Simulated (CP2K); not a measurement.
# C2H2BF (SMILES FB1C=C1) at IPEA1-xTB

What is the energy difference between two shapes of C2H2BF at IPEA1-xTB? 

The results are computed with CP2K 2026.2.

3 further runs of the same task are left out: 3 set aside as unsound or not needed.

### Step 1. The molecule

C2H2BF has 6 atoms, charge 0, and is taken as a singlet. As SMILES, `FB1C=C1`. The coordinates come from a GFN2-xTB relaxation.

Bond lengths: F1–B2 1.318 Å, B2–C3 1.483 Å, B2–C4 1.483 Å, C3–C4 1.363 Å, C3–H5 1.071 Å, C4–H6 1.071 Å. Angles: F1–B2–C3 152.6°, F1–B2–C4 152.7°, C3–B2–C4 54.7°, B2–C3–C4 62.6°, B2–C4–C3 62.6°, B2–C3–H5 160.7°, C4–C3–H5 136.6°, B2–C4–H6 160.7°, C3–C4–H6 136.7°.

### Step 2. Energy and forces at IPEA1-xTB

gas.inp reads:

```
&GLOBAL
    PROJECT_NAME gas
    RUN_TYPE ENERGY_FORCE
    PRINT_LEVEL MEDIUM
&END GLOBAL

&FORCE_EVAL
    METHOD QS
    &DFT
        ! Quickstep
        &QS
            METHOD XTB
            EPS_DEFAULT 1.0E-10
            &XTB
                GFN_TYPE TBLITE
                &TBLITE
                    METHOD IPEA1
                &END TBLITE
                CHECK_ATOMIC_CHARGES F
            &END XTB
        &END QS
        &POISSON
            PERIODIC NONE
            POISSON_SOLVER ANALYTIC
        &END POISSON
        &SCF
            SCF_GUESS ATOMIC
            EPS_SCF 1.0E-06
            MAX_SCF 150
            ADDED_MOS 8
            &DIAGONALIZATION
                ALGORITHM STANDARD
            &END DIAGONALIZATION
            &MIXING
                METHOD DIRECT_P_MIXING
                ALPHA 0.4
            &END MIXING
            &SMEAR ON
                METHOD FERMI_DIRAC
                ELECTRONIC_TEMPERATURE [K] 300
            &END SMEAR
        &END SCF
        ! extra output
        &PRINT
            &MOMENTS
                PERIODIC F
                REFERENCE COM
                MAX_MOMENT 1
            &END MOMENTS
            &MO ON
                ENERGIES T
                OCCUPATION_NUMBERS T
                NDIGITS 6
                &EACH
                    QS_SCF 0
                &END EACH
                ADD_LAST NUMERIC
            &END MO
            &HIRSHFELD OFF
            &END HIRSHFELD
        &END PRINT
    &END DFT
    ! atoms, cell and kinds
    &SUBSYS
        &CELL
            ABC 18.9 19.5 17.1
            PERIODIC NONE
        &END CELL
        &COORD
            UNIT bohr
            F     -2.0805507    -3.5297816     0.9149676
            B     -0.8468241    -1.4353037     0.3721438
            C      1.4912396     0.0994941     0.1909568
            C     -0.7162440     1.2142057    -0.5321847
            H      3.4412102     0.6314898     0.3000696
            H     -1.2888310     3.0198957    -1.2459720
        &END COORD
        &TOPOLOGY
            &CENTER_COORDINATES
            &END CENTER_COORDINATES
        &END TOPOLOGY
    &END SUBSYS
    &PRINT
        &FORCES ON
        &END FORCES
    &END PRINT
&END FORCE_EVAL
```

On the command line:

```
$ OMP_NUM_THREADS=1 cp2k.psmp -i gas.inp > gas.out 2>&1
```

What it wrote, shortened:

```text
CP2K| version string:                                       CP2K version 2026.2
[...]
 GLOBAL| Method name                                                        CP2K
[...]
 GLOBAL| Run type                                                   ENERGY_FORCE
[...]
                             - Atoms:                                          6
[...]
                             - Spherical basis functions:                     24
[...]
 Number of electrons:                                                         20
[...]
  *** SCF run converged in    12 steps ***
[...]
  Fermi energy:                                                -0.27140265896788
[...]
 TB_DIPOLE| Moment [Debye]          0.98251159       1.66747255      -0.43210414
 TB_DIPOLE| Derivative [a.u.]       0.00000000       0.00000000       0.00000000
[...]
 ENERGY| Total FORCE_EVAL ( QS ) energy [hartree]            -12.825947767584317
 FORCES| Atomic forces [hartree/bohr]
 FORCES|   Atom     x               y               z               |f|
 FORCES|      1 -2.56181937E-04 -3.68653198E-04  1.01105858E-04   4.60170360E-04
 FORCES|      2 -5.17908046E-03 -8.89656927E-03  2.27039638E-03   1.05416564E-02
 FORCES|      3  3.03259873E-02 -1.43950240E-02  9.54314941E-03   3.48991965E-02
 FORCES|      4 -2.95945866E-02  1.58514086E-02 -9.86496714E-03   3.49917746E-02
 FORCES|      5  3.96677153E-03  3.11528352E-03 -4.55528363E-04   5.06436313E-03
 FORCES|      6  7.37090234E-04  4.69355426E-03 -1.59415615E-03   5.01139575E-03
 FORCES| Sum    -1.35308431E-16 -7.02563008E-17 -3.42607887E-17
 FORCES| Total atomic force                                       1.56262987E-16
[...]
```

Run time: 0.26 s. Hardware: 1 thread of Arm Neoverse V1, shared host.

### Step 3. The distorted shape at the same level

qs.inp reads:

```
&GLOBAL
  PROJECT_NAME qs
  RUN_TYPE ENERGY_FORCE
  PRINT_LEVEL MEDIUM
&END GLOBAL
&FORCE_EVAL
  METHOD Quickstep
  &DFT
    &QS
      METHOD XTB
      EPS_DEFAULT 1.0E-10
      &XTB
        GFN_TYPE TBLITE
        &TBLITE
          METHOD IPEA1
        &END TBLITE
        CHECK_ATOMIC_CHARGES F
      &END XTB
    &END QS
    # no periodic images
    &POISSON
      PERIODIC NONE
      POISSON_SOLVER ANALYTIC
    &END POISSON
    # self-consistent field
    &SCF
      SCF_GUESS ATOMIC
      EPS_SCF 1.0E-06
      MAX_SCF 150
      ADDED_MOS 8
      &DIAGONALIZATION
        ALGORITHM STANDARD
      &END DIAGONALIZATION
      &MIXING
        METHOD DIRECT_P_MIXING
        ALPHA 0.4
      &END MIXING
      &SMEAR ON
        METHOD FERMI_DIRAC
        ELECTRONIC_TEMPERATURE [K] 300
      &END SMEAR
    &END SCF
    &PRINT
      &MOMENTS
        PERIODIC F
        REFERENCE COM
        MAX_MOMENT 1
      &END MOMENTS
      &MO ON
        ENERGIES T
        OCCUPATION_NUMBERS T
        NDIGITS 6
        &EACH
          QS_SCF 0
        &END EACH
        ADD_LAST NUMERIC
      &END MO
      &HIRSHFELD OFF
      &END HIRSHFELD
    &END PRINT
  &END DFT
  # atoms, cell and kinds
  &SUBSYS
    &CELL
      ABC 18.9 19.5 17.2
      PERIODIC NONE
    &END CELL
    &COORD
      UNIT bohr
      F     -2.0720752    -3.5554744     0.9521536
      B     -0.8775605    -1.3951470     0.3373331
      C      1.5355555     0.1106964     0.2157217
      C     -0.7354852     1.1994224    -0.5385908
      H      3.4563790     0.5914125     0.3107296
      H     -1.3342506     3.0397057    -1.2337663
    &END COORD
    &TOPOLOGY
      &CENTER_COORDINATES
      &END CENTER_COORDINATES
    &END TOPOLOGY
  &END SUBSYS
  # extra output
  &PRINT
    &FORCES ON
    &END FORCES
  &END PRINT
&END FORCE_EVAL
```

On the command line:

```
$ OMP_NUM_THREADS=1 cp2k.psmp qs.inp > qs.out
```

What it wrote, shortened:

```text
CP2K| version string:                                       CP2K version 2026.2
[...]
 GLOBAL| Method name                                                        CP2K
[...]
 GLOBAL| Run type                                                   ENERGY_FORCE
[...]
                             - Atoms:                                          6
[...]
                             - Spherical basis functions:                     24
[...]
 Number of electrons:                                                         20
[...]
  *** SCF run converged in    13 steps ***
[...]
  Fermi energy:                                                -0.28387677097682
[...]
 TB_DIPOLE| Moment [Debye]          1.09163396       1.86545262      -0.49351512
 TB_DIPOLE| Derivative [a.u.]       0.00000000       0.00000000       0.00000000
[...]
 ENERGY| Total FORCE_EVAL ( QS ) energy [hartree]            -12.823797472390984
 FORCES| Atomic forces [hartree/bohr]
 FORCES|   Atom     x               y               z               |f|
 FORCES|      1  9.88570965E-03  2.14956507E-02 -7.29408938E-03   2.47587155E-02
 FORCES|      2  9.15960729E-04 -4.66969700E-02  1.88910814E-02   5.03817322E-02
 FORCES|      3 -3.12201801E-02 -2.05549322E-02 -1.23339730E-03   3.73995475E-02
 FORCES|      4 -5.67683774E-03  4.38350275E-02 -1.34990709E-02   4.62164586E-02
 FORCES|      5  2.12510015E-02  1.05477064E-02  8.94267369E-04   2.37415014E-02
 FORCES|      6  4.84434599E-03 -8.62648242E-03  2.24120878E-03   1.01443040E-02
 FORCES| Sum    -9.80118764E-17  2.94902991E-17  4.16333634E-17
 FORCES| Total atomic force                                       1.10495894E-16
[...]
```

Run time: 0.26 s. Hardware: 1 thread of Arm Neoverse V1, shared host.

### Step 4. Results

At IPEA1-xTB:

| quantity | value |
| --- | --- |
| first shape: total energy | -12.82595 Eh |
| first shape: dipole moment (from atomic charges alone) | 1.98 D |
| first shape: HOMO energy | -12.41 eV |
| first shape: LUMO energy | -6.49 eV |
| first shape: HOMO–LUMO gap | 5.93 eV |
| first shape: largest force on an atom | 1.799 eV/Å |
| distorted shape: total energy | -12.82380 Eh |
| distorted shape: dipole moment (from atomic charges alone) | 2.22 D |
| distorted shape: HOMO energy | -12.54 eV |
| distorted shape: LUMO energy | -6.83 eV |
| distorted shape: HOMO–LUMO gap | 5.72 eV |
| distorted shape: largest force on an atom | 2.591 eV/Å |
| energy change with the atoms displaced | 0.059 eV |

**Reading.** With the atoms displaced the energy rises by 0.06 eV (5.6 kJ/mol). The first shape isn't relaxed at this level, so the change isn't measured from a minimum. The largest force (first shape) is 1.80 eV/Å: the shape isn't a stationary point for this species at this level. The dipole (first shape) comes from point charges on the atoms alone, without atomic dipoles, so it is partial. The dipole (distorted shape) comes from point charges on the atoms alone, without atomic dipoles, so it is partial.
